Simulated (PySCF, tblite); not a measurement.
**C₃H₆GeN radical: geometry, infrared bands and EPR parameters**

Wanted: the infrared bands and EPR parameters of C₃H₆GeN radical (`[H]/N=[C]/C=[CH]\[GeH3]`), by calculation.

Programs: tblite 0.8.0 and PySCF 2.14.0, with density-fitted response routines of our own. Each step states its level of theory. These are calculated values for one molecule in the gas phase, unless marked as measured. Atoms are numbered from 0 throughout.

## 1. The molecule as given

11 atoms, charge 0, multiplicity 2; geometry from: force field or distance geometry start.

Bonds of the start (Å): N0–C1 1.25, C1–C2 1.43, C2–C3 1.29, C3–Ge4 1.91, N0–H5 0.99, C2–H6 1.12, C3–H7 1.10, Ge4–H8 1.54, Ge4–H9 1.53, Ge4–H10 1.56.

## 2. Relaxing the molecule with GFN2-xTB

Job settings and geometry (Å):

```
{"job": {"kind": "relax", "xc": "GFN2-xTB", "basis": "xTB"}, "charge": 0, "multiplicity": 2}
N     -1.743400    -1.346200     0.273500
C     -1.963400    -0.112600     0.279200
C     -1.086200     1.004200     0.146800
C      0.185800     1.059900    -0.057100
Ge     1.369200    -0.429900    -0.195400
H     -0.882800    -1.821500     0.146100
H     -1.602500     1.999900     0.200800
H      0.649800     2.058100    -0.128000
H      1.007000    -1.167900    -1.497200
H      2.791000     0.123300    -0.246500
H      1.280800    -1.364700     1.051900
```

Launch:

```
$ OMP_NUM_THREADS=1 python probes_run.py task.json out
```

This one command runs all jobs of the session in turn.

What it wrote:

```text
step      E/eV     max force
  0    -385.17444    4.302
  1    -385.23352    5.083
  2    -385.40926    1.252
  3    -385.43993    1.291
  4    -385.46400    0.390
  5    -385.48371    0.288
  6    -385.49167    0.314
  7    -385.50143    0.235
  8    -385.50927    0.194
  9    -385.51537    0.201
 10    -385.52064    0.221
 11    -385.52714    0.262
 12    -385.53894    0.556
 13    -385.55575    1.012
 14    -385.58662    1.078
 15    -385.67155    1.429
 16    -385.66792    2.101
 17    -385.77708    0.609
 18    -385.81632    0.810
 19    -385.85420    0.861
 20    -385.88994    0.615
 21    -385.92091    0.583
 22    -385.99701    0.849
 23    -386.04734    0.652
 24    -386.03762    1.449
 25    -386.08502    0.453
 26    -386.10489    0.492
 27    -386.17456    0.949
 28    -386.19821    0.462
 29    -386.21960    0.314
 30    -386.23252    0.325
 31    -386.24604    0.399
 32    -386.26305    0.369
 33    -386.27390    0.259
 34    -386.28159    0.277
 35    -386.28902    0.272
 36    -386.29878    0.253
 37    -386.30909    0.281
 38    -386.31761    0.206
 39    -386.32274    0.183
 40    -386.32659    0.168
 41    -386.33030    0.222
 42    -386.33548    0.172
 43    -386.33929    0.253
 44    -386.34272    0.192
 45    -386.34577    0.149
 46    -386.34886    0.201
 47    -386.35166    0.210
 48    -386.35455    0.183
 49    -386.35818    0.156
 50    -386.36237    0.213
 51    -386.36645    0.295
 52    -386.37000    0.279
 53    -386.37340    0.333
 54    -386.37659    0.190
 55    -386.37905    0.238
 56    -386.38082    0.241
 57    -386.38220    0.221
 58    -386.38414    0.120
 59    -386.38505    0.071
 60    -386.38543    0.034
 61    -386.38554    0.039
 62    -386.38564    0.037
 63    -386.38579    0.037
 64    -386.38597    0.034
 65    -386.38607    0.022
 66    -386.38609    0.007
```

Hardware: 1 thread of Intel Xeon Platinum 8488C, shared host.

Step by step: (not every step is listed)

```csv
step,energy from step 0 (eV),largest force (eV/Å)
0,0.0000,4.3016
1,-0.0591,5.0834
2,-0.2348,1.2520
3,-0.2655,1.2912
4,-0.2896,0.3900
5,-0.3093,0.2882
6,-0.3172,0.3143
7,-0.3270,0.2353
8,-0.3348,0.1937
13,-0.3813,1.0119
18,-0.6419,0.8096
23,-0.8729,0.6520
28,-1.0238,0.4621
33,-1.0995,0.2592
38,-1.1432,0.2065
43,-1.1649,0.2530
48,-1.1801,0.1826
53,-1.1990,0.3334
58,-1.2097,0.1204
61,-1.2111,0.0388
62,-1.2112,0.0374
63,-1.2113,0.0371
64,-1.2115,0.0341
65,-1.2116,0.0221
66,-1.2117,0.0073
```

Close pairs (by a distance rule), those that changed most:

```csv
bond,before (Å),after (Å),change (Å)
C2–C3,1.289,1.391,+0.102
C1–C2,1.426,1.334,-0.092
Ge4–H10,1.561,1.498,-0.064
N0–C1,1.253,1.210,-0.043
C2–H6,1.123,1.084,-0.039
Ge4–H8,1.540,1.502,-0.038
Ge4–H9,1.526,1.492,-0.035
C3–H7,1.103,1.079,-0.024
```

The end geometry stands in the next job.

## 3. Harmonic vibrations with GFN2-xTB

Job settings and geometry (Å):

```
{"job": {"kind": "ir", "xc": "GFN2-xTB", "basis": "xTB"}, "charge": 0, "multiplicity": 2}
N     -2.039596    -1.380621     0.507604
C     -1.573240    -0.313951     0.177361
C     -1.021200     0.900000     0.131256
C      0.340062     1.141016    -0.027207
Ge     1.660534    -0.244137    -0.160712
H     -2.410361    -2.070150    -0.135128
H     -1.716191     1.731297     0.174103
H      0.648689     2.174181    -0.065412
H      1.406299    -1.150398    -1.330661
H      3.014976     0.355996    -0.335728
H      1.695450    -1.140563     1.038559
```

What it wrote:

```text
mode    cm-1     km/mol
  1      53.6      0.30
  2      75.9      0.04
  3     182.5      5.86
  4     245.9      1.12
  5     308.0     11.12
  6     488.9     51.86
  7     509.8    115.47
  8     541.1    117.64
  9     556.3     33.87
 10     606.8      8.05
 11     690.1     44.83
 12     790.7    416.83
 13     813.6     64.56
 14     845.7     96.15
 15     880.4     54.77
 16     960.5    308.89
 17    1040.6     55.27
 18    1140.7      0.67
 19    1290.3      3.95
 20    1371.4     37.06
 21    1962.3    201.06
 22    2017.6    472.07
 23    2080.3    361.18
 24    2130.9    509.58
 25    3013.2     15.74
 26    3066.5     28.54
 27    3315.2     16.11
```

Which atoms move in the most intense modes:

```csv
cm⁻¹,km/mol,atoms
510,115.5,"H10 38 %, H8 36 %, C3 10 %"
541,117.6,"H5 25 %, C2 19 %, C3 17 %"
791,416.8,"H9 37 %, H10 29 %, H8 28 %"
960,308.9,"H5 77 %, N0 11 %"
1962,201.1,"H8 66 %, H10 22 %, H9 12 %"
2018,472.1,"H10 68 %, H8 29 %"
2080,361.2,H9 84 %
2131,509.6,"C1 67 %, N0 25 %"
```

## 4. g tensor and hyperfine couplings: B3LYP/def2-TZVP-core+pcH-1

The job, as its differences from that of step 3:

```diff
@@ -1,2 +1,2 @@
-{"job": {"kind": "ir", "xc": "GFN2-xTB", "basis": "xTB"}, "charge": 0, "multiplicity": 2}
+{"job": {"kind": "epr", "basis": "pcH-1"}, "charge": 0, "multiplicity": 2}
 N     -2.039596    -1.380621     0.507604
```

With the program's defaults for keys left out, this is: UKS B3LYP, def2-TZVP-core on Ge, pcH-1 on C H N, non-relativistic, mean-field spin-orbit, GIAO.

What it wrote:

```text
UKS, coarse grid
  cycle   1  E = -2249.55706646  |g| = 1.34e+00
  cycle   2  E = -2249.46958247  |g| = 9.33e-01
  cycle   3  E = -2249.58560154  |g| = 4.40e-01
  cycle   4  E = -2249.64491291  |g| = 1.47e-01
  cycle   5  E = -2249.65510977  |g| = 1.67e-02
  cycle   6  E = -2249.65527835  |g| = 5.73e-03
  cycle   7  E = -2249.65530599  |g| = 3.02e-03
  cycle   8  E = -2249.65531246  |g| = 1.81e-03
  cycle   9  E = -2249.65531619  |g| = 1.14e-03
  cycle  10  E = -2249.65531725  |g| = 2.64e-04
UKS, final grid
  cycle   1  E = -2249.65530349  |g| = 4.28e-04
  cycle   2  E = -2249.65530324  |g| = 8.76e-04
  cycle   3  E = -2249.65530357  |g| = 9.36e-05
  cycle   4  E = -2249.65530357  |g| = 4.60e-05
  cycle   5  E = -2249.65530358  |g| = 1.47e-05
E = -2249.65530358 Eh   <S^2> = 0.7656 (exact 0.7500)
g shifts (ppm)      1          2          3
  rmc          -158       -158       -158
  gc             36          7          2
  oz_so       -2926       -307        543
  total       -3048       -459        386
hyperfine (MHz)  atom isotope    a_iso     a_fc   dipolar eigenvalues
    0   14N      25.55      25.59     -7.51     -6.45     13.96
    1   13C      23.18      23.33    -33.39    -31.50     64.90
    2   13C     -33.05     -33.06    -16.61      5.36     11.26
    3   13C      60.95      61.12    -52.93    -51.49    104.42
    4  73Ge      14.39      14.61     -0.75     -0.60      1.34
    5    1H     121.27     121.28     -7.54     -4.32     11.86
    6    1H       5.79       5.79     -4.51      0.96      3.55
    7    1H     -41.42     -41.41    -25.83     -0.09     25.92
    8    1H      33.31      33.31     -2.21     -1.33      3.54
    9    1H      -1.48      -1.47     -2.21     -1.81      4.02
   10    1H      40.69      40.70     -2.08     -1.32      3.41
```

Wall time 78 s (1 thread of Intel Xeon Platinum 8488C, shared host); peak memory 0.93 GiB.

Principal g values 1.99927, 2.00186, 2.00271; g(iso) = 2.00128, against 2.00232 for a free electron.

Mean a(iso) over the nuclei that a row names, and the largest dipolar term of the row (other rows stand at the frozen geometry):

```csv
nuclei,isotope,a(iso) (MHz),"a(iso) (G, at g = 2.0023)",largest dipolar term (MHz)
H5,1H,121.3,43.3,11.9
C3,13C,61.0,21.7,104.4
H7,1H,-41.4,-14.8,25.9
C2,13C,-33.1,-11.8,-16.6
N0,14N,25.5,9.1,14.0
"H8, H9, H10",1H,24.2,8.6,4.0
C1,13C,23.2,8.3,64.9
Ge4,73Ge,14.4,5.1,1.3
H6,1H,5.8,2.1,-4.5
```

Mulliken spin populations:

```csv
atom,value (e)
N0,0.09
C1,0.35
C2,-0.16
C3,0.70
Ge4,-0.03
H5,0.04
H6,0.00
H7,-0.03
H8,0.02
H9,0.00
H10,0.02
```

In first order the couplings over 0.8 MHz of 1H, 14N give 96 distinct lines over 104.2 G, if the averaged nuclei exchange fast; the same motion can average rows kept apart here too.

The fields below are evaluated on a grid from the run's orbitals.

ELF in a plane through or near 8 of the atoms.

Ten even steps from '0' (0.00) to '9' (1.00):
```
0000000000000000000000000000
0000000000000000000000000000
0000000000000000000000000000
0000000003673000676100000000
0000000029998104999700000000
0000000039999317999810000000
0000000017999547999400000000
0000242002655283353000000000
0004899623773482586331000000
0018999952378535831664200000
0029999926633203524875200000
0019999916641102688565200000
0005899622212101566698400000
0000121112332100235898500000
0000000001211000012577300000
0000000000000000000011000000
0000000000000000000000000000
0000000000000000000000000000
0000000000000000000000000000
0000000000000000000000000000
```
The map spans 11.3 Å across and 9.3 Å up, centred on the molecule. Atoms in the plane (x, y in Å): C1 (1.6, 0.0), C2 (0.8, 1.1), C3 (-0.6, 1.0), Ge4 (-1.6, -0.6), H5 (2.8, -1.5), H6 (1.3, 2.0), H7 (-1.1, 2.0), H9 (-3.0, -0.3).

On the surface of density 0.002 e/bohr³ the electrostatic potential runs from -1.11 V near N0 to 2.07 V near H5.

The spin density lies nearest to C3 41 %; C1 24 %; N0 10 %; C2 7 % (beta excess).

## 5. What came out

| quantity | value |
| --- | --- |
| strongest single infrared mode (GFN2-xTB) | 2131 cm⁻¹, 510 km/mol |
| zero-point energy (GFN2-xTB) | 44.3 kcal/mol |
| g(iso) (B3LYP) | 2.00128 |
| ⟨S²⟩ | 0.766 (exact 0.75) |
| largest a(iso) (averaged by class) | 1H on H5, 121.3 MHz |
| potential on the surface of density 0.002 e/bohr³, 1st and 99th percentile | -1.11 V and 2.07 V |

**Reading.** The optimisation took 66 steps and gained 1.212 eV; among the close pairs (by a distance rule), C2–C3 changed most, from 1.289 to 1.391 Å. All 27 modes are real, so the xTB geometry is a minimum. The strongest single mode, at 2131 cm⁻¹, moves mainly C1. GFN2-xTB is a fitted tight-binding method: band positions and strengths are rough. Its intensities can rank the bands wrongly. C3 carries the largest spin population, 0.70 e. The isotropic g lies 1.0 ppt below the free-electron value. The hyperfine terms hold no scalar relativity, which the heavier nuclei need. These values are for one conformer; the search (at its own cheap level) found 2 more, at 0.01, 0.17 kcal/mol (those within 0.05 may be mirror or relabelled copies), and measured spectra average over such forms.
